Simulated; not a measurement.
# LuVO4 (I4_1/amd): melt, quench and glass, part 2 of 4

What does a liquid and a glass of the formula of LuVO4 (I4_1/amd) look like? Random packing, a short run at 3794 K, a quench and a relaxation.

DFT PBE, scalar-relativistic, plane waves, PAW. The steps go on from the part before.

### 7 Positions and forces

Positions (Å) and forces (eV/Å):

```xyz
24
Lattice="7.268 0.000 0.000 0.000 7.268 0.000 0.000 0.000 7.268" Properties=species:S:1:pos:R:3:forces:R:3 pbc="T T T" time_fs=120.0 T=3223 dE=6.2725
Lu    4.873    3.071    6.475    1.906    4.601   -0.102
Lu    6.011    5.045    2.151   -0.579    0.082   -2.803
Lu    6.386    0.543    7.180    0.843   -1.268    0.629
Lu    5.832    1.452    3.436   -0.939   -0.480   -0.596
O     4.016    6.907   -0.448    0.598   -0.269    0.966
O     2.997    5.129    5.182   -0.165   -2.290   -2.845
O     4.824    3.102    4.374   -2.890    3.497   -3.360
O     6.123    5.761    6.054   -1.780    1.220    0.950
O     3.580    0.603    4.491   -1.232    0.082    3.233
O     7.987    4.209    6.287    0.446   -1.118   -0.739
O     5.720    3.159    1.165    0.604   -0.816    0.055
O     6.226   -0.120    2.084    0.164    1.142   -1.965
O     2.649    3.790    2.025   -0.212    0.966    3.136
O     1.581    1.140    1.723   -3.700   -0.876    0.159
O     6.376    1.995    5.573    0.457   -2.677    0.747
O     4.186    5.616    2.872   -0.925   -2.082    1.734
O    -0.061    5.365    3.583    2.941   -1.152    3.702
O     1.056    7.259    6.506    0.880   -1.105   -2.060
O     3.820    1.257    2.488    5.252   -1.954    2.041
O     3.401    2.029    7.144   -2.715   -2.185   -0.836
V     0.286    5.416    5.323    2.021    1.279    1.432
V     2.833    2.090    1.654   -2.095    2.120   -4.343
V     3.508    4.246    3.702    0.292    3.539    0.703
V     2.853    7.675    6.008    0.831   -0.254    0.163
24
Lattice="7.268 0.000 0.000 0.000 7.268 0.000 0.000 0.000 7.268" Properties=species:S:1:pos:R:3:forces:R:3 pbc="T T T" time_fs=240.0 T=3312 dE=7.6814
Lu    5.042    3.213    6.520    0.582    0.795   -0.438
Lu    5.961    4.801    2.377    0.336    1.598    0.924
Lu    6.468    0.714    7.651    0.097   -0.237    1.154
Lu    5.506    1.436    3.580    1.934    0.262   -1.785
O     4.800    6.819   -0.826   -2.920    0.827    0.462
O     2.275    6.290    4.352    2.934   -0.387   -0.188
O     4.211    3.675    3.871    0.202    1.154    1.429
O     6.782    4.541    6.998   -4.125   -3.808    5.520
O     3.933    1.425    4.741   -3.811   -1.972    5.180
O     8.972    4.423    5.503    0.141   -0.866    0.818
O     5.313    2.875    1.731    1.642   -0.778   -2.156
O     6.038   -0.054    2.306    0.166   -2.577   -0.631
O     1.706    3.610    2.449    2.256    0.333    1.004
O     0.922    1.126    2.153    3.449    1.274   -0.992
O     6.344    1.801    5.797   -1.045    1.472    0.313
O     3.919    4.990    1.752   -1.461    1.060    2.226
O    -0.876    5.516    4.750    1.411   -0.857   -0.757
O     0.709    6.855    6.937    1.905    0.174   -0.270
O     3.773    0.860    2.287   -3.145    1.676    0.592
O     2.826    1.346    7.322   -0.072    1.113   -0.340
V     0.441    5.390    6.030    0.794    1.142   -6.612
V     2.468    1.902    1.859   -1.886   -2.857    0.327
V     3.004    4.700    3.304   -1.666    1.250   -1.734
V     3.247    7.482    6.054    2.282    0.209   -4.050
24
Lattice="7.268 0.000 0.000 0.000 7.268 0.000 0.000 0.000 7.268" Properties=species:S:1:pos:R:3:forces:R:3 pbc="T T T" time_fs=360.0 T=3179 dE=9.2003
Lu    4.917    3.221    6.972    0.248    0.986   -0.968
Lu    6.429    4.751    2.200   -1.818    1.828   -1.322
Lu    7.145    0.767    7.718   -1.012   -0.920   -0.120
Lu    5.359    1.638    3.687   -1.011    0.279   -0.554
O     4.501    7.222   -0.444    1.843   -2.278   -2.156
O     3.200    5.590    3.871   -0.705    0.677   -0.915
O     4.405    3.662    3.138    5.500   -3.543    2.432
O     6.770    4.844    6.936    0.399   -0.950    2.536
O     3.137    1.208    4.456    2.159   -1.770    2.786
O     9.165    3.452    5.773   -1.250    2.390    0.659
O     6.057    2.419    1.338    0.498    1.505    0.140
O     6.047   -0.243    1.664    0.575   -2.807    2.181
O     2.190    3.163    2.607   -1.906   -0.321   -1.688
O     1.126    0.569    2.194    2.659    2.122   -2.116
O     6.081    2.896    5.222   -0.898   -1.987   -0.488
O     4.367    4.849    1.062   -0.805   -0.071    0.607
O     0.301    5.878    4.722   -0.104   -2.947   -1.323
O     1.668    6.571    6.504    0.936    0.463    1.575
O     3.705    0.749    2.143    3.665   -1.787    1.714
O     3.219    1.653    7.065   -3.072    4.551    3.826
V     0.974    4.879    6.003   -1.380    1.600   -2.505
V     2.549    1.619    1.676   -4.973    0.155   -0.528
V     3.256    4.586    2.566   -0.068    2.429   -0.508
V     3.105    7.554    6.046    0.517    0.398   -3.265
24
Lattice="7.268 0.000 0.000 0.000 7.268 0.000 0.000 0.000 7.268" Properties=species:S:1:pos:R:3:forces:R:3 pbc="T T T" time_fs=480.0 T=3133 dE=10.0986
Lu    5.364    3.658    6.857    0.970   -1.517   -3.793
Lu    6.620    4.700    1.908    0.469    2.595    3.606
Lu    7.230    0.288    7.591   -0.394    0.802   -0.486
Lu    5.568    1.814    3.314   -0.841   -1.704    1.678
O     5.354    7.245   -0.807   -0.729   -0.064    0.408
O     3.754    5.685    3.943   -0.641    3.649    0.707
O     4.892    3.829    3.795    1.369    0.104   -2.930
O     7.277    5.159    7.276    0.402   -0.972   -1.326
O     3.609    1.163    4.789    1.456   -1.093    2.106
O     9.567    3.336    5.098   -3.426    4.697    2.965
O     6.375    2.523    0.975   -0.523    1.427    1.695
O     6.282   -0.142    2.041    1.542   -1.266    0.667
O     2.746    2.752    2.859   -0.159   -0.017   -3.307
O     1.789   -0.348    1.793   -1.441   -0.587    0.656
O     6.525    2.244    5.332   -1.037    1.048   -0.120
O     4.455    5.010    1.125    1.040   -0.951    0.590
O     0.319    5.315    4.367    1.621   -1.868    1.334
O     2.633    6.268    5.946   -1.514   -1.728    1.404
O     4.151    0.501    1.678    1.191    0.680    0.308
O     2.328    1.463    7.277    0.773   -0.133    0.683
V     1.257    4.677    5.689    1.744   -0.527   -3.835
V     2.667    1.083    1.762   -0.584    2.735    0.069
V     3.613    4.795    2.710   -0.100   -6.215    0.566
V     3.685    7.590    6.321   -1.187    0.904   -3.644
```

### 8 The quench, with velocities drawn anew

Contents of input.yaml:

```yaml
crystal:
  lattice:
    - [7.2679630866, 0.0, 0.0]
    - [0.0, 7.2679630866, 0.0]
    - [0.0, 0.0, 7.2679630866]
  atoms:
    - { symbol: Lu, position: [0.7380171973, 0.5033491153, 0.9434635603] }
    - { symbol: Lu, position: [0.9107957085, 0.6466983228, 0.2624780565] }
    - { symbol: Lu, position: [0.9948217841, 0.039686074, 0.0444039285] }
    - { symbol: Lu, position: [0.7660426783, 0.2495582467, 0.455971164] }
    - { symbol: O, position: [0.7366306445, 0.9968659414, 0.8889820048] }
    - { symbol: O, position: [0.5165124542, 0.7821904422, 0.5424563457] }
    - { symbol: O, position: [0.6730740973, 0.5268111813, 0.5221364025] }
    - { symbol: O, position: [0.0012350405, 0.7097595246, 0.0011356235] }
    - { symbol: O, position: [0.4965289079, 0.1600754363, 0.6589033488] }
    - { symbol: O, position: [0.3163682364, 0.4589541559, 0.7014578777] }
    - { symbol: O, position: [0.877177637, 0.3471928748, 0.1341854434] }
    - { symbol: O, position: [0.8643415806, 0.9803988752, 0.2807734352] }
    - { symbol: O, position: [0.3777843713, 0.3785797002, 0.3933705585] }
    - { symbol: O, position: [0.2460852444, 0.9521202402, 0.2467324622] }
    - { symbol: O, position: [0.8978152744, 0.3087566197, 0.7335698522] }
    - { symbol: O, position: [0.6129063953, 0.6893263561, 0.1547367598] }
    - { symbol: O, position: [0.0439212241, 0.7313396749, 0.6008298984] }
    - { symbol: O, position: [0.3622393195, 0.8623500581, 0.8180432395] }
    - { symbol: O, position: [0.571070918, 0.0689216201, 0.2309013818] }
    - { symbol: O, position: [0.3202751819, 0.2013562838, 0.0013106623] }
    - { symbol: V, position: [0.1729821258, 0.6435449372, 0.7827528105] }
    - { symbol: V, position: [0.3669122065, 0.1490418382, 0.2423852922] }
    - { symbol: V, position: [0.4971069943, 0.6597428962, 0.372925636] }
    - { symbol: V, position: [0.5069733151, 0.0443412412, 0.8696553034] }
basis:
  ecutwfc: 420
kpoints:
  mp_grid: { grid: [1, 1, 1] }
hamiltonian:
  xc: pbe
scf:
  occupations: { method: gaussian, width: 0.1 }
  convergence: { dr2_threshold: 1.0e-06 }
output:
  forces: true
  stress: true
  eigenvalues: true
md:
  timestep: 2.0
  n_steps: 240
  ensemble: nvt_langevin
  friction: 0.04
  temperature: 3794
  initial_velocities: maxwell_boltzmann
  seed: 758134
  temperature_schedule: [{ n_steps: 240, end_temperature: 300 }]
```

Command:

```sh
dft run input.yaml --threads 8 --pin off --max-ram 14336MiB --backend cpu --events-out ev --progress --plain --runs-dir out
```

The program printed (excerpt; [...] marks lines left out):

```text
Warning: md: disabling space-group detection — thermal motion breaks the input geometry's symmetry, so no spatial operation reduces the k-mesh or symmetrises the density; time reversal is kept, so that k and −k are solved as one point where they differ and the mesh holds both, and exact [...]
Warning: scf.convergence.dr2_threshold = 1e-6 eV is looser than this run's default, which is 1e-7 eV or tighter. The error in the forces grows as the threshold's square root, so leave the key out unless less accurate forces are enough
Warning: output.stress: scf.convergence.dr2_threshold = 1e-6 eV is looser than the 2.4e-9 eV advised for a printed stress (1e-10 eV for each atom of the cell: 24). What an SCF threshold leaves in a stress goes as its square root, and in the free energy as the threshold itself, and one [...]
Warning: RAYON_NUM_THREADS=8 ignored (pool sized by the plan → 8); use --threads N
[...]
md step     0: t =     0.00 fs  T =  3635.9 K (target 3794.0 K)  F+E_penalty+E_count = -79670.36076978 eV  E_kin = 11.279486 eV  P_inst = -5.5277 GPa  (16 SCF iters)
[...]
md step     6: t =    12.00 fs  T =  3288.3 K (target 3713.9 K)  F+E_penalty+E_count = -79666.92565756 eV  E_kin = 10.201149 eV  P_inst = 2.1414 GPa  (13 SCF iters)
[...]
md step    12: t =    24.00 fs  T =  3536.4 K (target 3626.6 K)  F+E_penalty+E_count = -79668.43312681 eV  E_kin = 10.970813 eV  P_inst = -0.0230 GPa  (10 SCF iters)
[...]
md step    18: t =    36.00 fs  T =  4032.7 K (target 3539.2 K)  F+E_penalty+E_count = -79667.80835357 eV  E_kin = 12.510255 eV  P_inst = 0.1945 GPa  (13 SCF iters)
[...]
md step    23: t =    46.00 fs  T =  3708.3 K (target 3466.4 K)  F+E_penalty+E_count = -79665.34980499 eV  E_kin = 11.504036 eV  P_inst = 9.1542 GPa  (13 SCF iters)
md step    24: t =    48.00 fs  T =  3971.2 K (target 3451.9 K)  F+E_penalty+E_count = -79665.62032720 eV  E_kin = 12.319617 eV  P_inst = 9.3453 GPa  (13 SCF iters)
```

### 9 More of the same log: quench, thermostat set-point from 3794 to 300 K

Output, continued (excerpt; [...] marks lines left out):

```text
md step    25: t =    50.00 fs  T =  4647.7 K (target 3437.3 K)  F+E_penalty+E_count = -79666.57643926 eV  E_kin = 14.418360 eV  P_inst = 9.0593 GPa  (11 SCF iters)
[...]
md step    56: t =   112.00 fs  T =  3490.6 K (target 2986.0 K)  F+E_penalty+E_count = -79666.89221677 eV  E_kin = 10.828547 eV  P_inst = 3.3905 GPa  (15 SCF iters)
[...]
md step   118: t =   236.00 fs  T =  2205.4 K (target 2083.4 K)  F+E_penalty+E_count = -79674.44934392 eV  E_kin = 6.841680 eV  P_inst = -2.5487 GPa  (10 SCF iters)
[...]
md step   149: t =   298.00 fs  T =  1351.3 K (target 1632.1 K)  F+E_penalty+E_count = -79675.44769983 eV  E_kin = 4.191934 eV  P_inst = -2.0159 GPa  (10 SCF iters)
md step   150: t =   300.00 fs  T =  1453.5 K (target 1617.5 K)  F+E_penalty+E_count = -79675.50595968 eV  E_kin = 4.509137 eV  P_inst = -1.9180 GPa  (11 SCF iters)
```

### 10 The output, continued: quench, thermostat set-point from 3794 to 300 K

Output, continued (excerpt; [...] marks lines left out):

```text
md step   151: t =   302.00 fs  T =  1601.0 K (target 1603.0 K)  F+E_penalty+E_count = -79675.70399562 eV  E_kin = 4.966619 eV  P_inst = -1.7064 GPa  (9 SCF iters)
[...]
md step   173: t =   346.00 fs  T =  1708.3 K (target 1282.7 K)  F+E_penalty+E_count = -79676.28935319 eV  E_kin = 5.299699 eV  P_inst = -3.5309 GPa  (9 SCF iters)
[...]
  atom   5  O      2.74493528     0.78736563     3.12234784
  atom   6  O      0.42974337    -0.74989506    -0.35190606
  atom   7  O      0.73901714    -0.84850591     0.40350182
  atom   8  O     -1.04082174    -0.29780557     1.63184034
[...]
--- Stress (GPa, compression-positive) ---
       -0.972662       0.512839      -2.298554
        0.512839      -4.825701      -3.068729
       -2.298551      -3.068729      -5.638216
  P = ⅓ Tr σ = -3.8122 GPa (-38.122 kbar)
--- Band table (eV) ---
```

### 11 The output, continued: quench, thermostat set-point from 3794 to 300 K

The log, continued:

```text
  k-point 0: bands = ["-58.4278", "-58.4220", "-58.1692", "-58.1252", "-49.3497", "-49.3041", "-48.5324", "-48.2204", "-32.4062", "-32.4033", "-32.3838", "-32.3435", "-32.3229", "-32.3177", "-32.2626", "-32.1523", "-32.1257", "-32.1138", "-32.0650", "-32.0268", "-20.2404", "-20.1671", "-20.0858", "-20.0329", "-19.9893", "-19.8355", "-19.5127", "-19.2747", "-19.2205", "-19.1132", "-19.0803", "-18.9358", "-11.7266", "-11.3040", "-11.1093", "-10.8623", "-10.8387", "-10.7385", "-10.5794", "-10.5540", "-10.3829", "-10.2707", "-10.1590", "-10.0968", "-9.9932", "-9.9226", "-9.6570", "-9.2448", "1.1574", "1.4412", "1.4535", "1.5140", "1.5498", "1.7079", "1.7500", "1.8088", "1.8327", "1.8750", "1.8927", "1.9214", "1.9387", "1.9495", "1.9712", "1.9840", "1.9894", "2.0144", "2.0414", "2.0469", "2.0598", "2.0882", "2.1429", "2.1838", "2.2410", "2.2748", "2.3331", "2.4093", "2.4613", "2.5463", "2.6034", "2.6316", "2.6497", "2.6830", "2.7556", "2.7780", "2.7961", "2.8261", "2.8790", "2.9293", "2.9944", "3.0108", "3.0257", "3.0404", "3.0674", "3.1039", "3.1521", "3.1674", "3.2249", "3.2827", "3.3699", "3.4454", "3.5630", "3.5973", "3.6417", "3.8137", "3.9010", "3.9883", "4.0584", "4.1228", "4.1841", "4.2696", "4.4520", "4.5653", "4.6306", "4.6614", "4.8003", "4.8375", "4.9335", "4.9790", "5.0242", "5.1255", "5.1910", "5.2647", "5.4215", "5.6025", "7.8568", "8.2926", "8.3686", "8.5804", "8.6976", "8.8066", "8.8376", "9.0185", "9.1233", "9.3397", "9.5648", "9.6470", "9.9724", "10.2554", "10.3167", "10.3728", "10.4742", "10.5809", "10.6673", "10.8042", "10.9634", "11.1285", "11.2028", "11.3844", "11.4680"]
--- MD trajectory: 240 steps, t = 0.0 → 480.0 fs ---
  final state: T = 527.0 K   F+E_penalty+E_count = -79678.85168714 eV   E_kin = 1.635016 eV
```

It took 7.1 min on 8 threads of Arm Neoverse V1, shared host; peak memory 0.6 GiB.

### 12 What the atoms did

The trajectory, every 18 steps (energies from step 0); msd is the mean square displacement from the start, the centre of mass held:

| time (fs) | T (K) | potential energy change (meV/atom) | pressure (GPa) | msd O (Å²) | msd V (Å²) | msd Lu (Å²) |
| --- | --- | --- | --- | --- | --- | --- |
| 0.0 | 3636 | 0.0 | -5.5 | 0.000 | 0.000 | 0.000 |
| 36.0 | 4033 | 106.4 | 0.2 | 0.264 | 0.040 | 0.037 |
| 72.0 | 3736 | 194.1 | 0.3 | 0.567 | 0.138 | 0.070 |
| 108.0 | 3664 | 162.1 | 3.2 | 0.468 | 0.227 | 0.080 |
| 144.0 | 3068 | -18.9 | 1.1 | 0.593 | 0.218 | 0.131 |
| 180.0 | 2212 | -88.3 | 1.2 | 0.666 | 0.178 | 0.145 |
| 216.0 | 2579 | -205.0 | 0.5 | 0.700 | 0.269 | 0.115 |
| 252.0 | 1906 | -167.2 | -0.2 | 0.843 | 0.218 | 0.139 |
| 288.0 | 2395 | -249.7 | -0.2 | 0.833 | 0.208 | 0.219 |
| 324.0 | 1149 | -229.9 | -2.7 | 1.043 | 0.261 | 0.229 |
| 360.0 | 1588 | -252.8 | -3.9 | 1.040 | 0.301 | 0.196 |
| 396.0 | 1021 | -280.1 | -3.6 | 0.966 | 0.379 | 0.215 |
| 432.0 | 831 | -332.0 | -8.0 | 0.989 | 0.376 | 0.198 |
| 468.0 | 675 | -342.0 | -2.7 | 0.943 | 0.412 | 0.192 |
| 480.0 | 527 | -353.8 | -3.4 | 0.892 | 0.428 | 0.187 |

time (fs), T (K) and a bar:
```
      0.0       3636 #########################
     20.0       3882 ###########################
     42.0       4135 #############################
     62.0       3473 ########################
     84.0       4198 ##############################
    104.0       3647 #########################
    126.0       3864 ###########################
    146.0       3091 #####################
    166.0       2372 ###############
    188.0       2082 #############
    208.0       2451 ################
    230.0       1852 ###########
    250.0       2126 #############
    272.0       1989 ############
    292.0       1812 ###########
    314.0       1615 #########
    334.0       1531 ########
    354.0       1185 #####
    376.0       1376 #######
    396.0       1021 ####
    418.0       1153 #####
    438.0        819 ##
    460.0        781 ##
    480.0        527
```

Pair distribution over the second half of the run:

| r (Å) | g O–O | g Lu–O | g O–V |
| --- | --- | --- | --- |
| 0.68 | 0.00 | 0.00 | 0.00 |
| 0.84 | 0.00 | 0.00 | 0.00 |
| 1.00 | 0.00 | 0.00 | 0.00 |
| 1.16 | 0.00 | 0.00 | 0.00 |
| 1.32 | 0.00 | 0.00 | 0.00 |
| 1.48 | 0.00 | 0.00 | 0.60 |
| 1.64 | 0.00 | 0.00 | 7.26 |
| 1.80 | 0.00 | 0.09 | 5.17 |
| 1.96 | 0.00 | 1.22 | 1.33 |
| 2.12 | 0.02 | 3.00 | 0.53 |
| 2.28 | 0.19 | 2.97 | 0.20 |
| 2.44 | 0.76 | 2.19 | 0.22 |
| 2.60 | 1.91 | 1.64 | 0.20 |
| 2.76 | 2.31 | 0.85 | 0.36 |
| 2.92 | 2.14 | 0.44 | 0.35 |
| 3.08 | 1.51 | 0.44 | 0.46 |
| 3.24 | 1.22 | 0.57 | 0.57 |
| 3.40 | 1.10 | 0.80 | 0.62 |
| 3.56 | 1.06 | 1.07 | 0.61 |

First peaks of g(r) (not always the tallest), and, where a minimum follows, the mean number of second-named atoms round a first-named one up to the next minimum:

| pair | peak (Å) | height | minimum (Å) | neighbours |
| --- | --- | --- | --- | --- |
| O–O | 2.76 | 2.3 | - | - |
| Lu–O | 2.20 | 3.3 | 3.00 | 5.8 |
| O–V | 1.72 | 7.6 | 2.28 | 1.0 |

[end of part 2 of 4]
